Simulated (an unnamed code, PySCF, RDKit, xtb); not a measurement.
# Solving CH3AlGaO+, step by step, part 2 of 2

Task: start from the formula CH3AlGaO+ (charge +1), draw up candidate structures, narrow them down in stages, and characterise the one that lies lowest at 1000 K.

xtb, the unnamed code and PySCF; isolated molecules. Earlier steps stand in the parts before.

### 12 Free energies and the winner

Energies in kcal/mol from c761a; G adds the thermal terms to the CCSD(T)/def2-TZVP energy.

| label | SMILES | spin | B3LYP/6-31G* | HF/def2-TZVP | MP2/def2-TZVP | CCSD(T)/def2-TZVP | G | share at equilibrium | T1 |
| --- | --- | --- | --- | --- | --- | --- | --- | --- | --- |
| c761a | [CH3][Al][O][Ga] ‡ | singlet | 0.0 | 0.0 | 0.0 | 0.0 | 0.0 | 99.9 % | 0.015 |
| c588b | [CH3][Ga][O][Al] ‡ | singlet | 19.9 | 16.8 | 14.5 | 14.1 | 14.7 | 0.1 % | 0.017 |
| c855a | [OH][Al][CH2][Ga] ‡ | singlet | 39.4 | 38.3 | 36.8 | 35.9 | 31.0 | < 0.1 % | 0.015 |

‡ marks the bonded skeleton alone, with all bonds drawn single: no Lewis structure was assigned that passes a check against the bond lengths.

Lowest found: c761a, `[CH3][Al][O][Ga]` ‡, a singlet of point group C3v. Bond lengths: C1–Al2 1.931 Å, Al2–O4 1.643 Å, Ga3–O4 1.955 Å, C1–H5 1.095 Å, C1–H6 1.095 Å, C1–H7 1.095 Å. Angles: C1–Al2–O4 180.0°, Al2–O4–Ga3 179.9°, Al2–C1–H5 109.7°, Al2–C1–H6 109.7°, Al2–C1–H7 109.7°, H5–C1–H6 109.2°, H5–C1–H7 109.2°, H6–C1–H7 109.2°.

```xyz
7

C     0.4973   -0.0823   -1.1585
Al   -0.6177   -1.5385   -0.5545
Ga   -2.6956   -4.2503    0.5727
O    -1.5658   -2.7773   -0.0396
H     0.9252    0.4384   -0.2952
H     1.3083   -0.4724   -1.7825
H    -0.1012    0.6231   -1.7446
```

‡ marks the bonded skeleton alone, with all bonds drawn single: no Lewis structure was assigned that passes a check against the bond lengths.

### 13 Density, orbitals and dipole (PBE0/def2-TZVPD)

input.yaml reads:

```yaml
crystal:
  periodic: [false, false, false]
  atoms:
    - {symbol: C, position_ang: [0.497302, -0.082265, -1.158458]}
    - {symbol: Al, position_ang: [-0.617729, -1.538455, -0.554475]}
    - {symbol: Ga, position_ang: [-2.695615, -4.250306, 0.572708]}
    - {symbol: O, position_ang: [-1.565782, -2.777279, -0.039551]}
    - {symbol: H, position_ang: [0.925224, 0.438415, -0.295220]}
    - {symbol: H, position_ang: [1.308284, -0.472424, -1.782531]}
    - {symbol: H, position_ang: [-0.101241, 0.623104, -1.744605]}
basis:
  gaussian:
    orbitals: def2-TZVPD
total_charge: 1
hamiltonian:
  xc: {name: PBE0}
output: {forces: true, orbitals: {seedname: orbitals}}
```

Run with:

```
$ dft run input.yaml --threads 2 --pin off --max-ram 4350MiB --events-out events.jsonl --progress --plain --runs-dir runs
```

Standard output, cut to the lines that bear on the results:

```text
Warning: RAYON_NUM_THREADS=2 ignored (pool sized by the plan → 2); use --threads N
Functional definition: PBE0
  name "PBE0"
[...]
1229 factors; their error is unknown
[...]
mean field -62091.43837361 eV, -2281.8182731417 hartree, gradient 3.2e-5 eV, S^2 0.000000; 0 other end points of the search recorded, 0 dependent functions left out
[...]
reference -62091.43840888 eV, -2281.8182744378 hartree; 30, 30 occupied and 171, 171 virtual orbitals, 1229 factors
[...]
Atom 2 at    -2.695615    -4.250306     0.572708 Å, force     0.246783     0.321365    -0.133564 eV/Å
Atom 3 at    -1.565782    -2.777279    -0.039551 Å, force     0.181970     0.239579    -0.100235 eV/Å
Atom 4 at     0.925224     0.438415    -0.295220 Å, force    -0.046419    -0.057890    -0.054727 eV/Å
Atom 5 at     1.308284    -0.472424    -1.782531 Å, force    -0.073425     0.009511     0.053172 eV/Å
Atom 6 at    -0.101241     0.623104    -1.744605 Å, force     0.028677    -0.070576     0.050523 eV/Å
Dipole moment:     0.661428     0.864018    -0.359394 e Å
```

It took 6.3 s on 2 threads of Intel Xeon Platinum 8259CL at 2.50GHz (Skylake/Cascade Lake), shared host; peak memory 0.54 GiB.

### 14 Frequencies after a tight-binding relaxation (GFN2-xTB)

start.xyz reads:

```xyz
7
c761a
C      0.497302    -0.082265    -1.158458
Al    -0.617729    -1.538455    -0.554475
Ga    -2.695615    -4.250306     0.572708
O     -1.565782    -2.777279    -0.039551
H      0.925224     0.438415    -0.295220
H      1.308284    -0.472424    -1.782531
H     -0.101241     0.623104    -1.744605
```

Run with:

```
$ xtb start.xyz --gfn 2 --ohess tight --chrg 1
```

Standard output, cut to the lines that bear on the results:

```text
[...]
         ::                     SUMMARY                     ::
         :::::::::::::::::::::::::::::::::::::::::::::::::::::
         :: total energy              -9.709210733447 Eh    ::
         :: gradient norm              0.000239960458 Eh/a0 ::
         :: HOMO-LUMO gap              3.312194963563 eV    ::
         ::.................................................::
         :: SCC energy                -9.790452463673 Eh    ::
         :: -> isotropic ES            0.126358719205 Eh    ::
         :: -> anisotropic ES         -0.006362817857 Eh    ::
         :: -> anisotropic XC         -0.011735141186 Eh    ::
         :: -> dispersion             -0.003018737003 Eh    ::
         :: repulsion energy           0.081241730225 Eh    ::
         :: add. restraining           0.000000000000 Eh    ::
         :: total charge               1.000000000000 e     ::
         :::::::::::::::::::::::::::::::::::::::::::::::::::::
[...]
          | TOTAL ENERGY               -9.709210733447 Eh   |
          | TOTAL ENTHALPY             -9.664337054326 Eh   |
          | TOTAL FREE ENERGY          -9.701040731129 Eh   |
          | GRADIENT NORM               0.000240031476 Eh/α |
[...]
```

### 15 Electronic excitations (TD-PBE0/def2-SVPD)

An in-house driver calls PySCF's response routines at TD-PBE0/def2-SVPD; it has no typed input.

Standard output:

```text
coarse grid: 31544 points
cycle   1  E = -2281.1623907638  dE = -1.588e-01  |g| = 9.878e-01  |ddm| = 4.447e+00
cycle   2  E = -2279.9714953284  dE =  1.191e+00  |g| = 2.430e+00  |ddm| = 4.470e+00
cycle   3  E = -2281.3364049438  dE = -1.365e+00  |g| = 3.089e-01  |ddm| = 2.816e+00
cycle   4  E = -2281.3551368990  dE = -1.873e-02  |g| = 1.279e-01  |ddm| = 6.572e-01
cycle   5  E = -2281.3580812231  dE = -2.944e-03  |g| = 1.384e-02  |ddm| = 2.351e-01
cycle   6  E = -2281.3581196036  dE = -3.838e-05  |g| = 5.836e-03  |ddm| = 3.987e-02
cycle   7  E = -2281.3581271768  dE = -7.573e-06  |g| = 9.426e-04  |ddm| = 9.773e-03
final grid: 63712 points
cycle   8  E = -2281.3581351115  dE =  1.856e-08  |g| = 1.120e-03  |ddm| = 6.382e-03
cycle   9  E = -2281.3581347867  dE =  3.248e-07  |g| = 1.690e-03  |ddm| = 5.174e-03
cycle  10  E = -2281.3581353653  dE = -5.786e-07  |g| = 3.332e-04  |ddm| = 2.668e-03
cycle  11  E = -2281.3581353892  dE = -2.389e-08  |g| = 3.432e-05  |ddm| = 3.836e-04
cycle  12  E = -2281.3581353895  dE = -3.020e-10  |g| = 3.590e-06  |ddm| = 8.316e-05
converged SCF energy = -2281.3581353895

Static polarisability (au): isotropic 69.501, principal 53.132 53.133 102.238

Singlet excitations
state   eV       nm        f      main configurations
  1   4.7612    260.4   0.24909   H->L 0.98
  2   5.4765    226.4   0.01111   H->L+1 0.92
  3   5.4766    226.4   0.01112   H->L+2 0.92
  4   6.0702    204.3   0.00005   H-1->L 0.88, H->L+4 0.09
  5   6.0705    204.2   0.00006   H-2->L 0.88, H->L+3 0.09
  6   6.2702    197.7   0.28097   H->L+4 0.64, H->L+3 0.16, H-1->L 0.11
  7   6.2702    197.7   0.28097   H->L+3 0.64, H->L+4 0.16, H-2->L 0.11
  8   6.9822    177.6   0.00000   H-1->L+1 0.54, H-2->L+2 0.41

Triplet excitations (Tamm-Dancoff, eV): 4.0192 4.0192 4.1968
```

The roots found:

| excited state | energy (eV) | strength |
| --- | --- | --- |
| 1 | 4.761 | 0.2491 |
| 2 | 5.476 | 0.0111 |
| 3 | 5.477 | 0.0111 |
| 4 | 6.070 | 0.0001 |
| 5 | 6.071 | 0.0001 |
| 6 | 6.270 | 0.2810 |
| 7 | 6.270 | 0.2810 |
| 8 | 6.982 | 0.0000 |

### 16 NMR shieldings (GIAO PBE0/pcSseg-1)

An in-house driver calls PySCF's response routines at GIAO PBE0/pcSseg-1; it has no typed input.

Standard output:

```text
coarse grid: 31544 points
cycle   1  E = -2281.2988346820  dE = -1.764e-01  |g| = 1.301e+00  |ddm| = 2.524e+00
cycle   2  E = -2279.9980008798  dE =  1.301e+00  |g| = 2.665e+00  |ddm| = 2.167e+00
cycle   3  E = -2281.4690362020  dE = -1.471e+00  |g| = 5.998e-01  |ddm| = 1.718e+00
cycle   4  E = -2281.5355557108  dE = -6.652e-02  |g| = 1.171e-01  |ddm| = 4.217e-01
cycle   5  E = -2281.5371605981  dE = -1.605e-03  |g| = 1.888e-02  |ddm| = 8.345e-02
cycle   6  E = -2281.5372243967  dE = -6.380e-05  |g| = 9.747e-03  |ddm| = 1.891e-02
cycle   7  E = -2281.5372468676  dE = -2.247e-05  |g| = 1.385e-03  |ddm| = 7.335e-03
cycle   8  E = -2281.5372473124  dE = -4.448e-07  |g| = 2.962e-04  |ddm| = 1.801e-03
final grid: 63712 points
cycle   9  E = -2281.5372653012  dE =  2.183e-08  |g| = 5.284e-04  |ddm| = 5.782e-04
cycle  10  E = -2281.5372651092  dE =  1.920e-07  |g| = 1.134e-03  |ddm| = 9.170e-04
cycle  11  E = -2281.5372653564  dE = -2.472e-07  |g| = 5.564e-05  |ddm| = 5.996e-04
cycle  12  E = -2281.5372653571  dE = -6.403e-10  |g| = 1.211e-05  |ddm| = 6.250e-05
converged SCF energy = -2281.5372653571

GIAO shielding tensors (ppm)
atom      isotropic    diamagn.    paramagn.     s11        s22        s33       span
  0 C      197.612     253.892     -56.279    193.473    193.495    205.869     12.396
  1 Al     418.861     795.096    -376.235    233.006    233.010    790.567    557.561
  2 Ga    2182.410    2635.133    -452.723   1953.611   1953.613   2640.006    686.395
  3 O      128.295     402.794    -274.499    -17.926    -17.920    420.730    438.655
  4 H       30.085      29.918       0.167     24.900     26.679     38.675     13.776
  5 H       30.087      27.219       2.868     24.901     26.682     38.677     13.776
  6 H       30.086      28.353       1.734     24.901     26.681     38.677     13.776
```

Isotropic shieldings (absolute, not shifts):

| atoms | shielding (ppm) |
| --- | --- |
| C1 | 197.6 |
| Al2 | 418.9 |
| Ga3 | 2182.4 |
| O4 | 128.3 |
| H5 | 30.08 |
| H6 | 30.09 |
| H7 | 30.09 |

### 17 One electron fewer at the same geometry (PBE0/def2-TZVPD)

input.yaml reads:

```yaml
crystal:
  periodic: [false, false, false]
  atoms:
    - symbol: C
      position_ang: [0.497302, -0.082265, -1.158458]
    - symbol: Al
      position_ang: [-0.617729, -1.538455, -0.554475]
    - symbol: Ga
      position_ang: [-2.695615, -4.250306, 0.572708]
    - symbol: O
      position_ang: [-1.565782, -2.777279, -0.039551]
    - symbol: H
      position_ang: [0.925224, 0.438415, -0.295220]
    - symbol: H
      position_ang: [1.308284, -0.472424, -1.782531]
    - symbol: H
      position_ang: [-0.101241, 0.623104, -1.744605]
basis:
  gaussian: {orbitals: def2-TZVPD}
hamiltonian: {xc: pbe0}
magnetization: {spin_polarized: true, initial_magnetization: 1}
total_charge: 2
```

Run with:

```
$ dft run input.yaml --threads 2 --pin off --max-ram 4350MiB --events-out events.jsonl --progress --plain --runs-dir runs
```

Standard output, cut to the lines that bear on the results:

```text
Warning: RAYON_NUM_THREADS=2 ignored (pool sized by the plan → 2); use --threads N
[... 2 set-up lines as earlier in the session ...]
[...]
1229 factors; their error is unknown
[...]
mean field -62077.36864144 eV, -2281.3012200210 hartree, gradient 4.5e-5 eV, S^2 0.755942; 0 other end points of the search recorded, 0 dependent functions left out
reference -62077.36867913 eV, -2281.3012214061 hartree; 30, 29 occupied and 171, 172 virtual orbitals, 1229 factors
Total energy: -62077.36867913 eV, -2281.3012214061 hartree
```

It took 9 s on 2 threads of Intel Xeon Platinum 8259CL at 2.50GHz (Skylake/Cascade Lake), shared host; peak memory 0.69 GiB.

Difference from the parent: 14.07 eV.

### 18 One electron more at the same geometry (PBE0/def2-TZVPD)

input.yaml reads:

```yaml
crystal:
  periodic: [false, false, false]
  atoms:
    - {symbol: C, position_ang: [0.497302, -0.082265, -1.158458]}
    - {symbol: Al, position_ang: [-0.617729, -1.538455, -0.554475]}
    - {symbol: Ga, position_ang: [-2.695615, -4.250306, 0.572708]}
    - {symbol: O, position_ang: [-1.565782, -2.777279, -0.039551]}
    - {symbol: H, position_ang: [0.925224, 0.438415, -0.295220]}
    - {symbol: H, position_ang: [1.308284, -0.472424, -1.782531]}
    - {symbol: H, position_ang: [-0.101241, 0.623104, -1.744605]}
basis:
  gaussian: {orbitals: def2-TZVPD}
magnetization: {spin_polarized: true, initial_magnetization: 1}
hamiltonian: {xc: pbe0}
scf: {lower_state_search: off}
```

Run with:

```
$ dft run input.yaml --threads 2 --pin off --max-ram 4350MiB --events-out events.jsonl --progress --plain --runs-dir runs
```

Standard output, cut to the lines that bear on the results:

```text
Warning: RAYON_NUM_THREADS=2 ignored (pool sized by the plan → 2); use --threads N
[... 2 set-up lines as earlier in the session ...]
[...]
1229 factors; their error is unknown
[...]
mean field -62096.32855989 eV, -2281.9979841728 hartree, gradient 8.7e-6 eV, S^2 0.754478; 0 other end points of the search recorded, 0 dependent functions left out
reference -62096.32860872 eV, -2281.9979859671 hartree; 31, 30 occupied and 170, 171 virtual orbitals, 1229 factors
Total energy: -62096.32860872 eV, -2281.9979859671 hartree
Checks for a lower state left out: stability, starts, cluster_reference, orbital_swaps, neighbouring_geometries, increment
```

Run time: 6.3 s. Hardware: 2 threads of Intel Xeon Platinum 8259CL at 2.50GHz (Skylake/Cascade Lake), shared host; peak memory 0.63 GiB.

Parent less the species with the added electron: 4.89 eV.

### 19 The triplet at the same geometry (PBE0/def2-TZVPD)

Edit input.yaml of step 18 so:

```diff
@@ -1 +1,3 @@
+basis:
+  gaussian: {orbitals: def2-TZVPD}
 crystal:
@@ -10,6 +12,4 @@
     - {symbol: H, position_ang: [-0.101241, 0.623104, -1.744605]}
-basis:
-  gaussian: {orbitals: def2-TZVPD}
-magnetization: {spin_polarized: true, initial_magnetization: 1}
+magnetization: {spin_polarized: true, initial_magnetization: 2}
+total_charge: 1
 hamiltonian: {xc: pbe0}
-scf: {lower_state_search: off}
```

Run with:

```
$ dft run input.yaml --threads 2 --pin off --max-ram 4350MiB --events-out events.jsonl --progress --plain --runs-dir runs
```

Standard output, cut to the lines that bear on the results:

```text
Warning: RAYON_NUM_THREADS=2 ignored (pool sized by the plan → 2); use --threads N
[... 2 set-up lines as earlier in the session ...]
[...]
1229 factors; their error is unknown
[...]
mean field -62087.37358792 eV, -2281.6688950226 hartree, gradient 7.7e-6 eV, S^2 2.002017; 5 other end points of the search recorded, 0 dependent functions left out
reference -62087.37362248 eV, -2281.6688962927 hartree; 31, 29 occupied and 170, 172 virtual orbitals, 1229 factors
Total energy: -62087.37362248 eV, -2281.6688962927 hartree
```

Wall time 2.7 min (2 threads of Intel Xeon Platinum 8259CL at 2.50GHz (Skylake/Cascade Lake), shared host); peak memory 1 GiB.

It lies 4.06 eV above the singlet.

### 20 Outcome

The summary covers parts 1 to 2.

| quantity | value |
| --- | --- |
| lowest structure found | [CH3][Al][O][Ga] ‡, singlet, C3v |
| next finalist | [CH3][Ga][O][Al] ‡, singlet, 14.7 kcal/mol higher in G |
| share at equilibrium, among the finalists | 99.9 % |
| funnel | 83 starts, 49 minima at GFN2-xTB, 8 screening runs, 1 rescued, 3 relaxed, 3 ranked |
| harmonic wavenumbers, lowest and highest (B3LYP/6-31G*) | 52 and 3153 cm⁻¹ |
| rotational constants, same geometry | 5.245, 0.03178 cm⁻¹ |
| HOMO energy (PBE0/def2-TZVPD) | -11.87 eV |
| LUMO energy (PBE0/def2-TZVPD) | -6.45 eV |
| HOMO–LUMO gap (PBE0/def2-TZVPD) | 5.42 eV |
| lowest excitation (TD-PBE0/def2-SVPD) | 4.76 eV (f = 0.249) |
| lowest triplet excitation, same level, Tamm-Dancoff | 4.02 eV |
| vertical ionisation energy | 14.07 eV |
| vertical recombination energy (electron added) | 4.89 eV |
| vertical triplet less singlet | +4.06 eV |

In words: `[CH3][Al][O][Ga]` ‡ comes out lowest. The margin of 14.7 kcal/mol over the next finalist is beyond the usual error of the last level; it says nothing of structures that weren't ranked. B3LYP/6-31G*, HF/def2-TZVP and MP2/def2-TZVP already put its bonding pattern lowest among the structures in one piece. Lowest found is not proven lowest: the search is finite, and each finalist counts with one conformer. Patterns outside the rules of the enumeration were met only by chance.

‡ marks the bonded skeleton alone, with all bonds drawn single: no Lewis structure was assigned that passes a check against the bond lengths.
